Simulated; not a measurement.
# ZrVTe3: a trial structure relaxed, part 2 of 2

Where does this trial cell of ZrVTe3 go when cell and atoms are let free?

DFT PBE, scalar-relativistic, plane waves, PAW.

## (4) Full relaxation

The end of the coarse run is made exact in the group found at a tolerance of 0.06 Å and reduced to its primitive cell.

Contents of input.yaml:

```yaml
crystal:
  lattice:
    - [5.2094433779, 0.0, 0.0]
    - [0.0, 5.2094433779, 0.0]
    - [0.0, 0.0, 5.2094433779]
  atoms:
    - { symbol: Zr, position: [0.5, 0.5, 0.5], spin: 1.55 }
    - { symbol: V, position: [0.0, 0.0, 0.0], spin: 1.93 }
    - { symbol: Te, position: [0.5, 0.0, 0.0] }
    - { symbol: Te, position: [0.0, 0.5, 0.0] }
    - { symbol: Te, position: [0.0, 0.0, 0.5] }
basis:
  ecutwfc: 420
kpoints:
  mp_grid: { grid: [8, 8, 8] }
hamiltonian:
  xc: pbe
scf:
  occupations: { method: gaussian, width: 0.1 }
output:
  forces: true
  stress: true
  eigenvalues: true
  populations: true
  write_density: true
  write_potential: true
  elf: true
  volumetric_format: npy
magnetization:
  spin_polarized: true
relax:
  adjacent_minimum: "off"
  f_tol: 0.01
  max_steps: 80
  cell: { stress_tol: 0.05 }
```

Run with:

```console
> dft run input.yaml --threads 1 --pin off --max-ram 2560MiB --backend cpu --events-out ev --progress --plain --runs-dir out
```

Output:

```text
Warning: RAYON_NUM_THREADS=1 ignored (pool sized by the plan → 1); use --threads N
Engine: dft, x86_64-unknown-linux-gnu
Pseudopotentials: kind: paw
Pseudopotential: Zr, paw, valence charge 12, recommended cutoff 420 eV (normal), Zr.paw
Pseudopotential: V, paw, valence charge 13, recommended cutoff 420 eV (normal), V.paw
Pseudopotential: Te, paw, valence charge 16, recommended cutoff 420 eV (normal), Te.paw
Functional definition: PBE
  parameter kappa = 0.804
  parameter beta = 0.06672455060314922
  exchange = pbe_x(kappa = kappa, mu = beta*pi^2/3)
  correlation = pbe_c(beta = beta)
Crystal: 5 atoms, lattice volume = 141.375 Å³
Basis set: ecut = 420 eV, 2777 PW (Γ), exchange–correlation on 72×72×72 points (8 copies of the dense FFT grid, shifted against one another)
Bands: 46, of which v1, the nominal top of the filled ones, is band 37 counted from 1 (36 counted from 0)
Symmetry: 48 space group operations
Space group: Pm-3m (ITA 221), of the structure as read, at distance tolerance 5.2e-5 Å
Magnetic group: BNS 221.92 (UNI 1594), of the structure as read, at distance tolerance 5.2e-5 Å
k-points: 35 of 512
Non-local potential: Zr, projectors of the file, l = 0: 3, l = 1: 2, l = 2: 2, l = 3: 2
Non-local potential: V, projectors of the file, l = 0: 3, l = 1: 2, l = 2: 3, l = 3: 1
Non-local potential: Te, projectors of the file, l = 0: 2, l = 1: 2, l = 2: 2, l = 3: 2
PAW form: soft (Blöchl's): semilocal exchange-correlation on the pseudo side does not see the compensation charge
PAW one-centre angular grid: Zr, 590 points (default); XC on 64 Gauss nodes
PAW one-centre angular grid: V, 590 points (default); XC on 64 Gauss nodes
PAW one-centre angular grid: Te, 590 points (default); XC on 64 Gauss nodes
Initial density: superposition of atomic densities (chi_scale 0.1, normalization cell, long waves kept (reshape's long-wave potential 0.00 eV rms))
Starting moments: Σ|m| = 3.48 μB on 2 of 5 sites
Initial wavefunctions: pseudopotential atomic-orbital guess
Functional: x = pbe(κ = 0.804, μ = 0.2195149727645171), c = pbe(β = 0.06672455060314922)
iter 1 solved again at ethr=1.86e-3 eV; its pass at ethr=3.10e-3 eV (dr2=1.36e0 eV) is discarded
SCF iter   1: F=—  HF=-28034.437296 eV  |F-HF|=—  |Δ(HF+E_count)|=         —  Δρ=2.04e-2 (↑2.04e-2 ↓1.24e-2)  dr2=1.37e0  dr2_m=1.02e-1  M=3.150 μB ∫|m|=3.757 μB  β_m=0.30  ethr=1.86e-3  ⟨swp⟩=1.0  Hψ=15577  notcnv=0
Mixer restart at iter 1: flushing history
preconditioner: auto → Kerker (q_TF=auto, 2.444 Å⁻¹)  [metal: Δε(μ)=0.001 eV  Ē_g=6.070 eV  σ=0.100 eV  W_gap=0.01  n_scr=32 (ndim 8)  ℏωp=16.2 eV  f_vac=0.000  D(μ)=7.52/eV (n_scr^D=80)]
spin=Collinear: Kerker preconditioning applied to the charge; magnetization (m = ρ↑ − ρ↓) channel mixes plain (no charge-response kernel on spin).
SCF iter   2: F=—  HF=-28034.176225 eV  |F-HF|=—  |Δ(HF+E_count)|=   2.61e-1  Δρ=1.13e-2 (↑1.13e-2 ↓8.87e-3)  dr2=4.85e-1  dr2_m=4.34e-2  M=3.213 μB ∫|m|=3.869 μB  β_m=0.44  ethr=1.86e-3  ⟨swp⟩=2.0  Hψ=4151  notcnv=0
SCF iter   3: F=—  HF=-28034.423074 eV  |F-HF|=—  |Δ(HF+E_count)|=   2.47e-1  Δρ=9.08e-3 (↑9.08e-3 ↓5.15e-3)  dr2=3.99e-1  dr2_m=2.40e-2  M=3.253 μB ∫|m|=3.989 μB  β_m=0.72  ethr=6.65e-4  ⟨swp⟩=2.4  Hψ=4413  notcnv=0  defer=44
SCF iter   4: F=—  HF=-28034.641040 eV  |F-HF|=—  |Δ(HF+E_count)|=   2.18e-1  Δρ=6.12e-3 (↑6.12e-3 ↓2.45e-3)  dr2=1.79e-1  dr2_m=1.00e-2  M=3.246 μB ∫|m|=4.075 μB  β_m=0.80  ethr=5.46e-4  ⟨swp⟩=2.5  Hψ=4792  notcnv=0  defer=61
SCF iter   5: F=—  HF=-28034.653651 eV  |F-HF|=—  |Δ(HF+E_count)|=         —  Δρ=2.27e-3 (↑2.27e-3 ↓1.26e-3)  dr2=1.64e-2  dr2_m=1.27e-3  M=3.250 μB ∫|m|=4.202 μB  β_m=0.80  ethr=2.45e-4  ⟨swp⟩=2.8  Hψ=5940  notcnv=0  defer=121
Mixer restart at iter 5: flushing history
SCF iter   6: F=—  HF=-28034.656891 eV  |F-HF|=—  |Δ(HF+E_count)|=   3.24e-3  Δρ=1.74e-3 (↑1.74e-3 ↓5.03e-4)  dr2=4.86e-3  dr2_m=1.17e-3  M=3.268 μB ∫|m|=4.260 μB  β_m=0.74  ethr=2.24e-5  ⟨swp⟩=2.0  Hψ=6371  notcnv=0  defer=129
SCF iter   7: F=—  HF=-28034.656553 eV  |F-HF|=—  |Δ(HF+E_count)|=   3.37e-4  Δρ=4.02e-4 (↑4.02e-4 ↓2.89e-4)  dr2=8.28e-4  dr2_m=5.19e-5  M=3.264 μB ∫|m|=4.265 μB  β_m=0.84  ethr=6.66e-6  ⟨swp⟩=2.0  Hψ=6089  notcnv=0  defer=118
SCF iter   8: F=—  HF=-28034.656518 eV  |F-HF|=—  |Δ(HF+E_count)|=   3.56e-5  Δρ=2.98e-4 (↑2.98e-4 ↓1.26e-4)  dr2=4.88e-4  dr2_m=3.49e-5  M=3.262 μB ∫|m|=4.270 μB  β_m=0.88  ethr=1.13e-6  ⟨swp⟩=2.0  Hψ=4692  notcnv=0  defer=118
SCF iter   9: F=—  HF=-28034.656565 eV  |F-HF|=—  |Δ(HF+E_count)|=   4.72e-5  Δρ=1.72e-4 (↑1.72e-4 ↓8.29e-5)  dr2=2.53e-4  dr2_m=7.83e-6  M=3.260 μB ∫|m|=4.271 μB  β_m=0.94  ethr=6.68e-7  ⟨swp⟩=1.1  Hψ=3225  notcnv=0  defer=118
SCF iter  10: F=—  HF=-28034.656543 eV  |F-HF|=—  |Δ(HF+E_count)|=   2.21e-5  Δρ=8.33e-5 (↑8.33e-5 ↓3.35e-5)  dr2=1.92e-5  dr2_m=2.76e-6  M=3.261 μB ∫|m|=4.276 μB  β_m=0.92  ethr=3.47e-7  ⟨swp⟩=1.5  Hψ=3442  notcnv=0  defer=119
SCF iter  11: F=—  HF=-28034.656477 eV  |F-HF|=—  |Δ(HF+E_count)|=   6.56e-5  Δρ=9.15e-5 (↑9.15e-5 ↓1.25e-5)  dr2=2.25e-5  dr2_m=2.80e-6  M=3.261 μB ∫|m|=4.277 μB  β_m=0.92  ethr=2.63e-8  ⟨swp⟩=2.9  Hψ=5741  notcnv=0  defer=119
SCF iter  12: F=—  HF=-28034.656477 eV  |F-HF|=—  |Δ(HF+E_count)|=   1.97e-7  Δρ=2.90e-5 (↑2.90e-5 ↓8.03e-6)  dr2=2.09e-6  dr2_m=1.83e-7  M=3.261 μB ∫|m|=4.277 μB  β_m=0.92  ethr=2.63e-8  ⟨swp⟩=2.0  Hψ=3551  notcnv=0  defer=119
SCF iter  13: F=—  HF=-28034.656477 eV  |F-HF|=—  |Δ(HF+E_count)|=   2.02e-7  Δρ=1.35e-5 (↑1.35e-5 ↓2.11e-6)  dr2=4.02e-7  dr2_m=6.40e-8  M=3.261 μB ∫|m|=4.277 μB  β_m=0.96  ethr=2.86e-9  ⟨swp⟩=2.0  Hψ=5770  notcnv=0  defer=119
SCF iter  14: F=—  HF=-28034.656477 eV  |F-HF|=—  |Δ(HF+E_count)|=   6.79e-8  Δρ=5.93e-6 (↑5.93e-6 ↓1.37e-6)  dr2=9.04e-8  dr2_m=9.96e-9  M=3.261 μB ∫|m|=4.277 μB  β_m=0.98  ethr=5.51e-10  ⟨swp⟩=1.9  Hψ=3431  notcnv=0  defer=119
SCF iter  15: F=—  HF=-28034.656477 eV  |F-HF|=—  |Δ(HF+E_count)|=   4.18e-9  Δρ=9.76e-7 (↑9.76e-7 ↓4.01e-7)  dr2=2.09e-9  dr2_m=3.40e-10  M=3.261 μB ∫|m|=4.277 μB  β_m=0.99  ethr=1.24e-10  ⟨swp⟩=2.0  Hψ=3876  notcnv=0  defer=119
SCF iter  16: F=-28034.656477 eV  HF=-28034.656477 eV  |F-HF|=8.37e-9  |Δ(HF+E_count)|=  7.42e-10  Δρ=1.39e-6 (↑1.39e-6 ↓2.41e-7)  dr2=8.99e-9  dr2_m=4.41e-10  M=3.261 μB ∫|m|=4.277 μB  ethr=2.86e-12  ⟨swp⟩=11.0  Hψ=19471  notcnv=0
SCF 1 converged in 16 iterations: F = -28034.656477 eV  dr2 = 8.99e-9
relax step   1: F+E_penalty+E_count = -28034.65647735 eV  Δ(F+E_penalty+E_count) = +0.000e0 eV  max|allowed force component| = 5.043e-29 eV/Å  Δτ_max = 0.0000 Å  P = +0.099 GPa  Ω = 141.375 Å³  (16 SCF iters, dr2 threshold 1.00e-7 eV, accepted)
[... 18 lines left out ...]
relax step   2: F+E_penalty+E_count = -28034.65648886 eV  Δ(F+E_penalty+E_count) = -1.151e-5 eV  max|allowed force component| = 1.041e-29 eV/Å  Δτ_max = 0.0000 Å  P = -0.032 GPa  Ω = 141.707 Å³  energy of the carried Pulay correction = -5.724e-5 eV  (10 SCF iters, dr2 threshold 2.45e-8 eV, accepted)
[... 14 lines left out ...]
relax step   3: F+E_penalty+E_count = -28034.65656295 eV  Δ(F+E_penalty+E_count) = -7.409e-5 eV  max|allowed force component| = 9.281e-30 eV/Å  Δτ_max = 0.0000 Å  P = -0.032 GPa  Ω = 141.707 Å³  stress off target by 3.24e-2 GPa  SCF on the basis re-selected at this cell (its energy is not comparable with the rows above)  (8 SCF iters)
basis re-selected at this cell: Δ(F+E_penalty+E_count) = -7.409e-5 eV, ΔP = -0.000 GPa vs the last step (what re-selecting the basis moved, of the pressure what is left beyond the Pulay correction that the steps carried, after the strain that the cell walked since its last selection, with what the two solves' SCF thresholds leave and, on support functions, any second-order correction that the steps lacked; it is no measure of the basis error at this ecutwfc). This SCF's stress stands 3.24e-2 GPa from its target on what of the cell is left free (relax.cell.stress_tol is 5.00e-2 GPa) and its largest allowed force component is 9.28e-30 eV/Å (relax.f_tol is 1.00e-2 eV/Å): within both
SCF converged after 8 iterations
Magnetization: 3.2623 μB (38.1312 up, 34.8688 down)
Absolute magnetization: 4.2913 μB (∫|ρ↑−ρ↓|, with the PAW one-centre terms)
Spin contamination: 0.2051 ħ² per cell (⟨S²⟩ above its minimum at these occupations)
Per-site moments (μB) at R_I (Å): [(1.3727385413437458, 1.5206850822454383), (1.766774550580421, 1.075286733704972), (-0.10798081044545595, 1.075286733704972), (-0.10798081044545539, 1.075286733704972), (-0.10798081044545511, 1.075286733704972)]
Free energy (F): -28034.656563 eV
Harris-Foulkes:  -28034.656563 eV  (|F-HF|=2.55e-11)
Internal energy: -28034.628763 eV  (E = F + TS)
E sigma→0 (E₀):  -28034.642663 eV
Entropy (-TS):   -0.027800 eV (-5.560 meV/atom)
Fermi energy:    10.460480 eV
--- Per-component energies (eV) ---
  E_band       = -1087.534724
  E_kinetic    = 1207.410050
  E_local      = -6131.049940  (includes V_loc(G=0)·N_el)
  E_nonlocal   = -889.458467
  E_hartree    = 3407.217796
  E_xc         = -661.763571
  E_vxc        = -664.539324  (∫ρ·V_xc dr)
  E_paw        = -18058.064295  (= ΣΔE_a)
  E_vpaw       = -1424.332454  (= ΣTr[D̂ρ^β])
  E_aug_tail   = -0.000242  (compensation charges beyond the density's cutoff)
  E_ewald      = -6908.920095
  E_smearing   = -0.027800  (= −TS)
  E_closure    = -0.000000  (closes the sum)
  Σ components = -28034.656563   (vs F -28034.656563, Δ=0.00e0)
--- Forces (eV/Å), atoms counted from 1 ---
  atom   1  Zr     0.00000000     0.00000000     0.00000000
  atom   2  V     -0.00000000     0.00000000    -0.00000000
  atom   3  Te    -0.00000000    -0.00000000     0.00000000
  atom   4  Te     0.00000000     0.00000000    -0.00000000
  atom   5  Te     0.00000000     0.00000000     0.00000000
  max |Σ_I F_I| component: 7.82e-30 eV/Å
--- Stress (GPa, compression-positive) ---
       -0.032351      -0.000000      -0.000000
       -0.000000      -0.032351      -0.000000
       -0.000000      -0.000000      -0.032351
  P = ⅓ Tr σ = -0.0324 GPa (-0.324 kbar)
--- Band table (eV; the first three rows and the last of 70) ---
  k-point 0 ↑: bands = ["-54.3803", "-40.2034", "-28.2965", "-28.2965", "-28.2965", "-26.3947", "-26.3947", "-26.3925", "-26.3925", "-26.3925", "-26.3863", "-26.3860", "-26.3808", "-26.3808", "-26.3699", "-26.3699", "-26.3699", "-26.3515", "-26.3515", "-26.3515", "-18.2199", "-18.2199", "-18.2199", "-2.2190", "-0.0502", "-0.0502", "5.9394", "5.9394", "5.9394", "9.1413", "9.1413", "9.1413", "9.3089", "9.3089", "9.3089", "9.8210", "9.8590", "9.8590", "10.3408", "10.3408", "10.3408", "10.4895", "10.4895", "10.4895", "11.1086", "11.1086"]
[... 3 lines left out ...]
--- Relaxed structure (2 steps of the walk, 2 accepted, 1 SCFs on fresh bases) ---
  F+E_penalty+E_count = -28034.65656295 eV   max|allowed force component| = 9.281e-30 eV/Å   (the final SCF, on the basis selected at the relaxed cell)
  cell:  # Å, volume = 141.7069 Å³
    - [5.213511436145319, -1.6045497888724222e-35, 3.209883240645393e-35]
    - [-1.6045497888724222e-35, 5.213511436145319, 0.0]
    - [3.209883240645393e-35, 0.0, 5.213511436145319]
  atoms:
    - { symbol: Zr, position: [0.5, 0.5, 0.5] }
    - { symbol: V, position: [3.2733832540095207e-37, -2.8882793417731045e-38, 1.925519561182071e-38] }
    - { symbol: Te, position: [0.5, -2.0940025227855035e-37, -4.0917290675119103e-38] }
    - { symbol: Te, position: [1.8292435831229659e-37, 0.5, 5.535868738398454e-38] }
    - { symbol: Te, position: [8.664838025319304e-38, -6.498628518989486e-38, 0.5] }
--- Löwdin populations: 5 sites ---
  site symbol       q [e]    m [muB]
     0     Zr     11.4204     1.7941
     1      V     12.6002     2.1333
     2     Te     16.2291    -0.2452
     3     Te     16.2291    -0.2452
     4     Te     16.2291    -0.2452
  spilling = 0.004002 (of n_electrons = 73.000000)
```

Run time: 2 min. Hardware: 1 thread of Intel Xeon Platinum 8259CL at 2.50GHz (Skylake/Cascade Lake), shared host; peak memory 0.75 GiB.

Relaxation path:

| step | energy from step 1 (eV/cell) | largest force component (eV/Å) | pressure (GPa) | volume (Å³) |
| --- | --- | --- | --- | --- |
| 1 | 0.0000 | 0.0000 | 0.10 | 141.38 |
| 2 | 0.0000 | 0.0000 | -0.03 | 141.71 |
| 3 | -0.0001 | 0.0000 | -0.03 | 141.71 |

Step 1 is the start. Step 3 repeats the geometry before it on a plane-wave basis chosen anew for that cell, so its energy need not be comparable with the rows above.

|  | before | after | change |
| --- | --- | --- | --- |
| a (Å) | 5.209 | 5.214 | +0.1 % |
| b (Å) | 5.209 | 5.214 | +0.1 % |
| c (Å) | 5.209 | 5.214 | +0.1 % |
| volume (Å³/atom) | 28.28 | 28.34 | +0.2 % |
| shortest distance (Å) | 2.605 | 2.607 | +0.1 % |
| space group (0.01 Å) | Pm-3m | Pm-3m | same |

The run keeps the 48 symmetry operations of the start, so it could not have lowered the symmetry.

By site:

```tsv
atom	moment in the atom's sphere (μB)	Löwdin electrons
Zr1	1.37	11.42
V2	1.77	12.60
Te3	-0.11	16.23
Te4	-0.11	16.23
Te5	-0.11	16.23
```

The Löwdin counts miss 0.29 of the 73 electrons, which the atomic orbitals do not span, so they are no charges.

Density in a lattice plane of the grid's cell (edges 5.21 and 5.21 Å, at 1.000 of the third edge), which holds V and Te.

Values in e/Å³, 12 rows by 12 columns:
```
 7.79  3.55  0.50  0.35  0.69  3.77  8.14  3.77  0.69  0.35  0.50  3.55
 0.85  0.50  0.22  0.20  0.35  0.65  0.97  0.65  0.35  0.20  0.22  0.50
 0.44  0.35  0.20  0.13  0.15  0.21  0.25  0.21  0.15  0.13  0.20  0.35
 0.96  0.69  0.35  0.15  0.08  0.08  0.08  0.08  0.08  0.15  0.35  0.69
 8.37  3.77  0.65  0.21  0.08  0.05  0.04  0.05  0.08  0.21  0.65  3.77
16.95  8.14  0.97  0.25  0.08  0.04  0.03  0.04  0.08  0.25  0.97  8.14
 8.37  3.77  0.65  0.21  0.08  0.05  0.04  0.05  0.08  0.21  0.65  3.77
 0.96  0.69  0.35  0.15  0.08  0.08  0.08  0.08  0.08  0.15  0.35  0.69
 0.44  0.35  0.20  0.13  0.15  0.21  0.25  0.21  0.15  0.13  0.20  0.35
 0.85  0.50  0.22  0.20  0.35  0.65  0.97  0.65  0.35  0.20  0.22  0.50
 7.79  3.55  0.50  0.35  0.69  3.77  8.14  3.77  0.69  0.35  0.50  3.55
16.91  7.79  0.85  0.44  0.96  8.37 16.95  8.37  0.96  0.44  0.85  7.79
```
Columns run along the first of these edges and rows up along the second, over one cell in 12 and 12 even steps from the bottom left corner. Atoms in the plane (fractional): V at (0.00, 0.00), Te at (0.50, 1.00), Te at (0.00, 0.50).

ELF in the same plane.

Ten even steps from ' ' (0.01) to '@' (0.74):
```
@@@@@@**::--##%%##==..      ..==##%%##--::**@@@@
@@%%##==::--**%%##**==::::::==**##%%**--::==##%%
----::....--++######**++++++**######++--....::--
::::::::::::--++##################++--::::::::::
######**==--::--==**####%%####**==--::--==**####
%%%%%%%%##++--::::--==++**++==--::::--++##%%%%%%
******######++::....::::--::::....::++######****
::::==****####==::..............::==####****==::
    ..==**####**--....      ....--**####**==..  
--    --**##%%**--....      ....--**%%##**--    
    ..==**####**--....      ....--**####**==..  
::::==****####==::..............::==####****==::
******######++::....::::--::::....::++######****
%%%%%%%%##++--::::--==++**++==--::::--++##%%%%%%
######**==--::--==**####%%####**==--::--==**####
::::::::::::--++##################++--::::::::::
----::....--++######**++++++**######++--....::--
@@%%##==::--**%%##**==::::::==**##%%**--::==##%%
@@@@@@**::--##%%##==..      ..==##%%##--::**@@@@
%%@@@@**::--##%%##--....--....--##%%##--::**@@@@
```
Columns run along the first of these edges and rows up along the second, over one cell in 24 and 20 even steps from the bottom left corner. Atoms in the plane (fractional): V at (0.00, 0.00), Te at (0.50, 1.00), Te at (0.00, 0.50).

Both are smooth fields of the valence electrons: close to the nuclei they are not physical.

Spin density (up less down) in a lattice plane of the grid's cell (edges 5.21 and 5.21 Å, at 1.000 of the third edge), which holds V and Te.

Values in e/Å³, 12 rows by 12 columns:
```
 0.78  0.56  0.09  0.01 -0.01 -0.01 -0.01 -0.01 -0.01  0.01  0.09  0.56
 0.01  0.09  0.05  0.01 -0.01 -0.02 -0.02 -0.02 -0.01  0.01  0.05  0.09
 0.00  0.01  0.01  0.00 -0.01 -0.01 -0.01 -0.01 -0.01  0.00  0.01  0.01
-0.01 -0.01 -0.01 -0.01  0.00  0.00  0.00  0.00  0.00 -0.01 -0.01 -0.01
 0.00 -0.01 -0.02 -0.01  0.00  0.00  0.01  0.00  0.00 -0.01 -0.02 -0.01
 0.00 -0.01 -0.02 -0.01  0.00  0.01  0.01  0.01  0.00 -0.01 -0.02 -0.01
 0.00 -0.01 -0.02 -0.01  0.00  0.00  0.01  0.00  0.00 -0.01 -0.02 -0.01
-0.01 -0.01 -0.01 -0.01  0.00  0.00  0.00  0.00  0.00 -0.01 -0.01 -0.01
 0.00  0.01  0.01  0.00 -0.01 -0.01 -0.01 -0.01 -0.01  0.00  0.01  0.01
 0.01  0.09  0.05  0.01 -0.01 -0.02 -0.02 -0.02 -0.01  0.01  0.05  0.09
 0.78  0.56  0.09  0.01 -0.01 -0.01 -0.01 -0.01 -0.01  0.01  0.09  0.56
 2.41  0.78  0.01  0.00 -0.01  0.00  0.00  0.00 -0.01  0.00  0.01  0.78
```
Columns run along the first of these edges and rows up along the second, over one cell in 12 and 12 even steps from the bottom left corner. Atoms in the plane (fractional): V at (0.00, 0.00), Te at (0.50, 1.00), Te at (0.00, 0.50).


## (5) Results

What follows sums up all 2 parts. Changes of volume or cell count from the first structure of part 1.

| quantity | value |
| --- | --- |
| symmetry at the end (tolerance 0.05 Å) | space group Pm-3m (No. 221) |
| conventional cell | a = 5.214 Å, b = 5.214 Å, c = 5.214 Å, α = 90.00°, β = 90.00°, γ = 90.00° |
| volume | 28.34 Å³/atom |
| energy over the elements | +0.30 eV/atom |
| gap on the mesh | none (metal) |
| total moment | 3.26 μB/cell |

**Reading.** The space group Pm-3m (No. 221) is kept, and the volume per atom grows by 30.2 % from the first guess. The formation energy is positive, so the separate elements lie lower. No finished test with a distortion of lower symmetry is shown, so the end may be a saddle point. The runs treat Te without spin-orbit coupling. Other magnetic orders were not searched.
